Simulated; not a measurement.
# BeHg: one candidate of a structure search, part 3 of 3

Aim: relax a trial structure of BeHg and see where it ends.

DFT PBE, scalar-relativistic, plane waves, PAW.

## Step 4: Final relaxation

The end of the coarse run is made exact in the group found at a tolerance of 0.06 Å and reduced to its primitive cell.

Input file input.yaml:

```yaml
crystal:
  lattice:
    - [1.5718537341, 0.9075101765, 3.816555414]
    - [-1.5718537341, 0.9075101765, 3.816555414]
    - [0.0, -1.815020353, 3.816555414]
  atoms:
    - { symbol: Be, position: [0.0, 0.0, 0.0] }
    - { symbol: Hg, position: [0.5, 0.5, 0.5] }
basis:
  ecutwfc: 420
kpoints:
  mp_grid: { grid: [24, 24, 24] }
hamiltonian:
  xc: pbe
scf:
  occupations: { method: gaussian, width: 0.1 }
output:
  forces: true
  stress: true
  eigenvalues: true
  write_density: true
  write_potential: true
  elf: true
  volumetric_format: npy
relax:
  adjacent_minimum: "off"
  f_tol: 0.01
  max_steps: 80
  cell: { stress_tol: 0.05 }
```

Launch:

```sh
$ dft run input.yaml --threads 1 --pin off --max-ram 2560MiB --backend cpu --events-out ev --progress --plain --runs-dir out
```

The log of the run:

```text
Warning: RAYON_NUM_THREADS=1 ignored (pool sized by the plan → 1); use --threads N
Engine: dft, x86_64-unknown-linux-gnu
Pseudopotentials: kind: paw
Pseudopotential: Be, paw, valence charge 2, recommended cutoff 420 eV (normal), Be.paw
Pseudopotential: Hg, paw, valence charge 20, recommended cutoff 420 eV (normal), Hg.paw
Functional definition: PBE
  parameter kappa = 0.804
  parameter beta = 0.06672455060314922
  exchange = pbe_x(kappa = kappa, mu = beta*pi^2/3)
  correlation = pbe_c(beta = beta)
Crystal: 2 atoms, lattice volume = 32.665 Å³
Basis set: ecut = 420 eV, 631 PW (Γ), exchange–correlation on 60×60×60 points (8 copies of the dense FFT grid, shifted against one another)
Bands: 15, of which v1, the nominal top of the filled ones, is band 11 counted from 1 (10 counted from 0)
Symmetry: 12 space group operations
Space group: R-3m (ITA 166), of the structure as read, at distance tolerance 3.2e-5 Å
k-points: 1313 of 13824
Non-local potential: Be, projectors of the file, l = 0: 2, l = 1: 2, l = 2: 1
Non-local potential: Hg, projectors of the file, l = 0: 3, l = 1: 2, l = 2: 2, l = 3: 1
PAW form: soft (Blöchl's): semilocal exchange-correlation on the pseudo side does not see the compensation charge
PAW one-centre angular grid: Be, 110 points (default); XC on 64 Gauss nodes
PAW one-centre angular grid: Hg, 590 points (default); XC on 64 Gauss nodes
Initial density: superposition of atomic densities (neutral atoms: chi_scale 0, normalization atom), corrected by the library's trained network
Initial wavefunctions: pseudopotential atomic-orbital guess
Functional: x = pbe(κ = 0.804, μ = 0.2195149727645171), c = pbe(β = 0.06672455060314922)
SCF iter   1: F=—  HF=-13905.100827 eV  |F-HF|=—  |Δ(HF+E_count)|=         —  Δρ=2.12e-3  dr2=2.80e-3  ethr=1.77e-3  ⟨swp⟩=5.0  Hψ=99190  notcnv=0
preconditioner: auto → none  [metal: Δε(μ)=0.004 eV  Ē_g=11.768 eV  σ=0.100 eV  W_gap=0.03  n_scr=8 (ndim 8)  ℏωp=24.3 eV  f_vac=0.000  D(μ)=0.70/eV (n_scr^D=2)  sad-step TF]
SCF iter   2: F=—  HF=-13905.100641 eV  |F-HF|=—  |Δ(HF+E_count)|=   1.86e-4  Δρ=1.36e-3  dr2=1.38e-3  ethr=1.27e-5  ⟨swp⟩=1.9  Hψ=35102  notcnv=0
SCF iter   3: F=—  HF=-13905.100188 eV  |F-HF|=—  |Δ(HF+E_count)|=   4.52e-4  Δρ=3.28e-4  dr2=3.08e-5  ethr=6.28e-6  ⟨swp⟩=2.3  Hψ=25285  notcnv=0
SCF iter   4: F=—  HF=-13905.100177 eV  |F-HF|=—  |Δ(HF+E_count)|=   1.14e-5  Δρ=1.07e-4  dr2=4.23e-6  ethr=1.40e-7  ⟨swp⟩=2.2  Hψ=31729  notcnv=0
SCF iter   5: F=—  HF=-13905.100177 eV  |F-HF|=—  |Δ(HF+E_count)|=   4.11e-7  Δρ=5.01e-5  dr2=1.76e-6  ethr=1.92e-8  ⟨swp⟩=2.0  Hψ=28740  notcnv=0
SCF iter   6: F=—  HF=-13905.100177 eV  |F-HF|=—  |Δ(HF+E_count)|=   4.54e-7  Δρ=2.15e-5  dr2=3.52e-7  ethr=7.98e-9  ⟨swp⟩=1.1  Hψ=20091  notcnv=0
SCF iter   7: F=-13905.100177 eV  HF=-13905.100177 eV  |F-HF|=1.53e-8  |Δ(HF+E_count)|=   1.10e-7  Δρ=4.92e-6  dr2=1.86e-8  ethr=4.55e-10  ⟨swp⟩=7.6  Hψ=102793  notcnv=0
SCF 1 converged in 7 iterations: F = -13905.100177 eV  dr2 = 1.86e-8
relax step   1: F+E_penalty+E_count = -13905.10017691 eV  Δ(F+E_penalty+E_count) = +0.000e0 eV  max|allowed force component| = 5.049e-29 eV/Å  Δτ_max = 0.0000 Å  P = -0.303 GPa  Ω = 32.665 Å³  (7 SCF iters, dr2 threshold 1.00e-7 eV, accepted)
Crystal: 2 atoms, lattice volume = 32.479 Å³
Initial density: handed on by an earlier stage of this run
Initial wavefunctions: those handed on with the density
iter 1 solved again at ethr=1.16e-6 eV; its pass at ethr=3.10e-3 eV (dr2=2.55e-4 eV) is discarded
SCF iter   1: F=—  HF=-13905.100622 eV  |F-HF|=—  |Δ(HF+E_count)|=         —  Δρ=6.51e-4  dr2=2.65e-4  ethr=1.16e-6  ⟨swp⟩=2.0  Hψ=119923  notcnv=0
preconditioner: auto → none  [metal: Δε(μ)=0.003 eV  Ē_g=11.830 eV  σ=0.100 eV  W_gap=0.02  n_scr=8 (ndim 8)  ℏωp=24.4 eV  f_vac=0.000  D(μ)=0.67/eV (n_scr^D=2)]
SCF iter   2: F=—  HF=-13905.100548 eV  |F-HF|=—  |Δ(HF+E_count)|=   7.39e-5  Δρ=3.76e-4  dr2=4.25e-5  ethr=1.16e-6  ⟨swp⟩=2.0  Hψ=28905  notcnv=0
SCF iter   3: F=—  HF=-13905.100532 eV  |F-HF|=—  |Δ(HF+E_count)|=   1.57e-5  Δρ=9.46e-5  dr2=1.97e-6  ethr=1.93e-7  ⟨swp⟩=2.1  Hψ=29376  notcnv=0
SCF iter   4: F=-13905.100532 eV  HF=-13905.100532 eV  |F-HF|=7.87e-9  |Δ(HF+E_count)|=   5.72e-7  Δρ=1.57e-5  dr2=2.78e-8  ethr=9.09e-10  ⟨swp⟩=8.9  Hψ=134907  notcnv=0
SCF 2 converged in 4 iterations: F = -13905.100532 eV  dr2 = 2.78e-8
relax step   2: F+E_penalty+E_count = -13905.10053182 eV  Δ(F+E_penalty+E_count) = -3.549e-4 eV  max|allowed force component| = 2.003e-32 eV/Å  Δτ_max = 0.0000 Å  P = +0.177 GPa  Ω = 32.479 Å³  energy of the carried Pulay correction = +6.010e-5 eV  (4 SCF iters, dr2 threshold 2.00e-7 eV, accepted)
Crystal: 2 atoms, lattice volume = 32.548 Å³
iter 1 solved again at ethr=4.45e-7 eV; its pass at ethr=3.10e-3 eV (dr2=9.79e-5 eV) is discarded
SCF iter   1: F=—  HF=-13905.100679 eV  |F-HF|=—  |Δ(HF+E_count)|=         —  Δρ=2.23e-4  dr2=2.16e-5  ethr=4.45e-7  ⟨swp⟩=2.0  Hψ=118854  notcnv=0
preconditioner: auto → Kerker (q_TF=auto, 2.556 Å⁻¹)  [metal: Δε(μ)=0.002 eV  Ē_g=11.837 eV  σ=0.100 eV  W_gap=0.01  n_scr=14 (ndim 8)  ℏωp=24.4 eV  f_vac=0.000  D(μ)=0.65/eV (n_scr^D=2)]
SCF iter   2: F=—  HF=-13905.100676 eV  |F-HF|=—  |Δ(HF+E_count)|=   2.74e-6  Δρ=1.36e-4  dr2=8.69e-6  ethr=9.83e-8  ⟨swp⟩=1.0  Hψ=19704  notcnv=0
SCF iter   3: F=—  HF=-13905.100674 eV  |F-HF|=—  |Δ(HF+E_count)|=   2.25e-6  Δρ=2.17e-5  dr2=3.26e-7  ethr=3.95e-8  ⟨swp⟩=1.9  Hψ=21915  notcnv=0
SCF iter   4: F=-13905.100674 eV  HF=-13905.100674 eV  |F-HF|=1.39e-8  |Δ(HF+E_count)|=   1.29e-7  Δρ=9.78e-6  dr2=3.47e-8  ethr=7.22e-10  ⟨swp⟩=8.3  Hψ=123871  notcnv=0
SCF 3 converged in 4 iterations: F = -13905.100674 eV  dr2 = 3.47e-8
relax step   3: F+E_penalty+E_count = -13905.10067391 eV  Δ(F+E_penalty+E_count) = -1.421e-4 eV  max|allowed force component| = 6.725e-29 eV/Å  Δτ_max = 0.0000 Å  P = +0.059 GPa  Ω = 32.548 Å³  energy of the carried Pulay correction = +4.386e-5 eV  (4 SCF iters, dr2 threshold 1.59e-7 eV, accepted)
Crystal: 2 atoms, lattice volume = 32.586 Å³
iter 1 solved again at ethr=2.00e-7 eV; its pass at ethr=3.10e-3 eV (dr2=4.40e-5 eV) is discarded
SCF iter   1: F=—  HF=-13905.100694 eV  |F-HF|=—  |Δ(HF+E_count)|=         —  Δρ=1.32e-4  dr2=6.94e-6  ethr=2.00e-7  ⟨swp⟩=2.0  Hψ=118781  notcnv=0
preconditioner: auto → Kerker (q_TF=auto, 2.555 Å⁻¹)  [metal: Δε(μ)=0.006 eV  Ē_g=11.829 eV  σ=0.100 eV  W_gap=0.04  n_scr=14 (ndim 8)  ℏωp=24.3 eV  f_vac=0.000  D(μ)=0.64/eV (n_scr^D=2)]
SCF iter   2: F=—  HF=-13905.100695 eV  |F-HF|=—  |Δ(HF+E_count)|=   1.10e-6  Δρ=8.33e-5  dr2=3.10e-6  ethr=3.16e-8  ⟨swp⟩=1.0  Hψ=19703  notcnv=0
SCF iter   3: F=—  HF=-13905.100694 eV  |F-HF|=—  |Δ(HF+E_count)|=   8.01e-7  Δρ=1.14e-5  dr2=6.22e-8  ethr=1.41e-8  ⟨swp⟩=2.5  Hψ=26686  notcnv=0
SCF iter   4: F=-13905.100694 eV  HF=-13905.100694 eV  |F-HF|=1.27e-11  |Δ(HF+E_count)|=   1.82e-8  Δρ=3.20e-6  dr2=2.82e-9  ethr=9.39e-11  ⟨swp⟩=7.5  Hψ=109391  notcnv=0
SCF 4 converged in 4 iterations: F = -13905.100694 eV  dr2 = 2.82e-9
relax step   4: F+E_penalty+E_count = -13905.10069405 eV  Δ(F+E_penalty+E_count) = -2.014e-5 eV  max|allowed force component| = 6.574e-29 eV/Å  Δτ_max = 0.0000 Å  P = +0.002 GPa  Ω = 32.586 Å³  energy of the carried Pulay correction = +3.558e-5 eV  (4 SCF iters, dr2 threshold 2.07e-8 eV, accepted)
Initial wavefunctions: pseudopotential atomic-orbital guess (no wavefunctions were taken with the density)
iter 1 solved again at ethr=3.13e-8 eV; its pass at ethr=3.10e-3 eV (dr2=6.89e-6 eV) is discarded
SCF iter   1: F=—  HF=-13905.100614 eV  |F-HF|=—  |Δ(HF+E_count)|=         —  Δρ=1.75e-4  dr2=2.25e-7  ethr=3.13e-8  ⟨swp⟩=3.0  Hψ=153767  notcnv=0
preconditioner: auto → Kerker (q_TF=auto, 2.555 Å⁻¹)  [metal: Δε(μ)=0.005 eV  Ē_g=11.828 eV  σ=0.100 eV  W_gap=0.03  n_scr=14 (ndim 8)  ℏωp=24.3 eV  f_vac=0.000  D(μ)=0.65/eV (n_scr^D=2)]
SCF iter   2: F=—  HF=-13905.100648 eV  |F-HF|=—  |Δ(HF+E_count)|=   3.41e-5  Δρ=8.90e-5  dr2=5.88e-8  ethr=1.02e-9  ⟨swp⟩=1.0  Hψ=19711  notcnv=0
SCF iter   3: F=—  HF=-13905.100660 eV  |F-HF|=—  |Δ(HF+E_count)|=   1.16e-5  Δρ=8.74e-7  dr2=3.01e-10  ethr=2.67e-10  ⟨swp⟩=1.0  Hψ=19695  notcnv=0
SCF iter   4: F=—  HF=-13905.100660 eV  |F-HF|=—  |Δ(HF+E_count)|=  7.28e-12  Δρ=3.20e-7  dr2=5.65e-11  ethr=1.00e-12  ⟨swp⟩=5.9  Hψ=84342  notcnv=0
SCF iter   5: F=-13905.100660 eV  HF=-13905.100660 eV  |F-HF|=3.64e-12  |Δ(HF+E_count)|=  1.09e-11  Δρ=7.21e-8  dr2=1.95e-12  ethr=1.00e-12  ⟨swp⟩=5.0  Hψ=77179  notcnv=0
SCF 5 converged in 5 iterations: F = -13905.100660 eV  dr2 = 1.95e-12
relax step   5: F+E_penalty+E_count = -13905.10065992 eV  Δ(F+E_penalty+E_count) = +3.412e-5 eV  max|allowed force component| = 6.653e-29 eV/Å  Δτ_max = 0.0000 Å  P = +0.001 GPa  Ω = 32.586 Å³  stress off target by 3.94e-3 GPa  SCF on the basis re-selected at this cell (its energy is not comparable with the rows above)  (5 SCF iters)
basis re-selected at this cell: Δ(F+E_penalty+E_count) = +3.412e-5 eV, ΔP = -0.000 GPa vs the last step (what re-selecting the basis moved, of the pressure what is left beyond the Pulay correction that the steps carried, after the strain that the cell walked since its last selection, with what the two solves' SCF thresholds leave and, on support functions, any second-order correction that the steps lacked; it is no measure of the basis error at this ecutwfc). This SCF's stress stands 3.94e-3 GPa from its target on what of the cell is left free (relax.cell.stress_tol is 5.00e-2 GPa) and its largest allowed force component is 6.65e-29 eV/Å (relax.f_tol is 1.00e-2 eV/Å): within both
SCF converged after 5 iterations
Free energy (F): -13905.100660 eV
Harris-Foulkes:  -13905.100660 eV  (|F-HF|=3.64e-12)
Internal energy: -13905.097433 eV  (E = F + TS)
E sigma→0 (E₀):  -13905.099046 eV
Entropy (-TS):   -0.003227 eV (-1.613 meV/atom)
Fermi energy:    13.091736 eV
--- Per-component energies (eV) ---
  E_band       = -417.992460
  E_kinetic    = 621.035460
  E_local      = -2935.319806  (includes V_loc(G=0)·N_el)
  E_nonlocal   = 74.260957
  E_hartree    = 1272.755919
  E_xc         = -239.958424
  E_vxc        = -282.970619  (∫ρ·V_xc dr)
  E_paw        = -10002.272768  (= ΣΔE_a)
  E_vpaw       = -440.511210  (= ΣTr[D̂ρ^β])
  E_aug_tail   = 0.000947  (compensation charges beyond the density's cutoff)
  E_ewald      = -2695.599717
  E_smearing   = -0.003227  (= −TS)
  E_closure    = -0.000000  (closes the sum)
  Σ components = -13905.100660   (vs F -13905.100660, Δ=0.00e0)
--- Forces (eV/Å), atoms counted from 1 ---
  atom   1  Be    -0.00000000     0.00000000     0.00000000
  atom   2  Hg     0.00000000     0.00000000     0.00000000
  max |Σ_I F_I| component: 1.36e-28 eV/Å
--- Stress (GPa, compression-positive) ---
        0.000206      -0.000000      -0.000000
       -0.000000       0.000206       0.000000
       -0.000000       0.000000       0.003941
  P = ⅓ Tr σ = 0.0015 GPa (0.015 kbar)
--- Band table (eV; the first three rows and the last of 1313) ---
  k-point 0: bands = ["-102.4737", "-50.9086", "-50.8667", "-50.8667", "3.0361", "4.8662", "5.4352", "5.4352", "6.0324", "6.0324", "12.6280", "17.5613", "19.6593", "19.6593", "24.6031"]
  k-point 1: bands = ["-102.4737", "-50.9085", "-50.8673", "-50.8669", "3.0774", "4.8785", "5.4243", "5.4534", "6.0079", "6.0264", "12.6756", "17.5884", "19.5403", "19.6449", "24.5564"]
  k-point 2: bands = ["-102.4736", "-50.9083", "-50.8691", "-50.8673", "3.1999", "4.9137", "5.3945", "5.5072", "5.9384", "6.0091", "12.8131", "17.6711", "19.1914", "19.6042", "24.3906"]
  k-point 1312: bands = ["-102.4737", "-50.9093", "-50.8667", "-50.8667", "3.9775", "5.3839", "5.3839", "6.0792", "6.0792", "6.3182", "7.0754", "20.7842", "20.7842", "23.9983", "24.0400"]
--- Relaxed structure (4 steps of the walk, 4 accepted, 1 SCFs on fresh bases) ---
  F+E_penalty+E_count = -13905.10065992 eV   max|allowed force component| = 6.653e-29 eV/Å   (the final SCF, on the basis selected at the relaxed cell)
  cell:  # Å, volume = 32.5864 Å³
    - [1.5774893671179009, 0.9107639107492924, 3.780187972132235]
    - [-1.5774893671179009, 0.9107639107492924, 3.780187972132235]
    - [-1.5871131811003118e-33, -1.8215278214985844, 3.780187972132235]
  atoms:
    - { symbol: Be, position: [1.6820084396642956e-35, 1.6820084396642956e-35, 1.682440205015714e-35] }
    - { symbol: Hg, position: [0.5000000000000001, 0.5000000000000001, 0.5000000000000001] }
```

Wall time 6.7 min (1 thread of Intel Xeon at 2.50GHz (Skylake/Cascade Lake), shared host); peak memory 0.9 GiB.

Step by step:

```
step  energy from step 1 (eV/cell)  largest force component (eV/Å)  pressure (GPa)  volume (Å³)
   1                        0.0000                          0.0000           -0.30        32.67
   2                       -0.0004                          0.0000            0.18        32.48
   3                       -0.0005                          0.0000            0.06        32.55
   4                       -0.0005                          0.0000            0.00        32.59
   5                       -0.0005                          0.0000            0.00        32.59
```

Step 1 is the start. Step 5 repeats the geometry before it on a plane-wave basis chosen anew for that cell, so its energy need not be comparable with the rows above.

Lengths and angles in the start's conventional setting:

|  | before | after | change |
| --- | --- | --- | --- |
| a (Å) | 3.144 | 3.155 | +0.4 % |
| b (Å) | 3.144 | 3.155 | +0.4 % |
| c (Å) | 11.450 | 11.341 | -1.0 % |
| volume (Å³/atom) | 16.33 | 16.29 | -0.2 % |
| shortest distance (Å) | 2.634 | 2.625 | -0.3 % |
| space group (0.01 Å) | R-3m | R-3m | same |

The run keeps the 12 symmetry operations of the start, so it could not have lowered the symmetry.

The maps below are laid out on this run's own conventional cell (a, b, c = 3.155, 3.155, 11.341 Å).

Density in a lattice plane of the grid's cell (edges 3.15 and 11.34 Å, at 0.000 of the third edge), which holds Be and Hg.

Ten even steps from ' ' (0.04 e/Å³) to '@' (16.59 e/Å³):
```
            
            
            
            
            
            
            
            
--..      ..
@@==      ==
--..      ..
            
            
            
            
            
            
            
            
            
```
Columns run along the first of these edges and rows up along the second, over one cell in 6 and 20 even steps from the bottom left corner. Atoms in the plane (fractional): Be at (0.00, 0.00), Hg at (0.00, 0.50).

ELF in the same plane.

Ten even steps from '0' (0.00) to '9' (0.76):
```
365456
544344
224542
123432
124542
235653
445554
445454
653235
964246
653235
445454
445554
235653
124542
123432
224542
544344
365456
015451
```
Columns run along the first of these edges and rows up along the second, over one cell in 6 and 20 even steps from the bottom left corner. Atoms in the plane (fractional): Be at (0.00, 0.00), Hg at (0.00, 0.50).

Both are smooth fields of the valence electrons: close to the nuclei they are not physical.

Outside the cores ELF peaks at 0.57 on the Be–Hg line, 0.9 Å from Be; 0.51 beside Be, off the lines to its neighbours, 1.0 Å from Be.

## Step 5: What came out

This closing draws on all 3 parts. Changes of volume or cell count from the first structure of part 1.

| quantity | value |
| --- | --- |
| symmetry at the end (tolerance 0.05 Å) | space group R-3m (No. 166) |
| conventional cell | a = 3.155 Å, b = 3.155 Å, c = 11.341 Å, α = 90.00°, β = 90.00°, γ = 120.00° |
| volume | 16.29 Å³/atom |
| energy over the elements | +0.55 eV/atom |
| gap on the mesh | none (metal) |

**Reading.** The space group R-3m (No. 166) is kept, and the volume per atom shrinks by 11.0 % from the first guess. The formation energy is positive, so the separate elements lie lower. No finished test with a distortion of lower symmetry is shown, so the end may be a saddle point. The runs treat Hg without spin-orbit coupling.
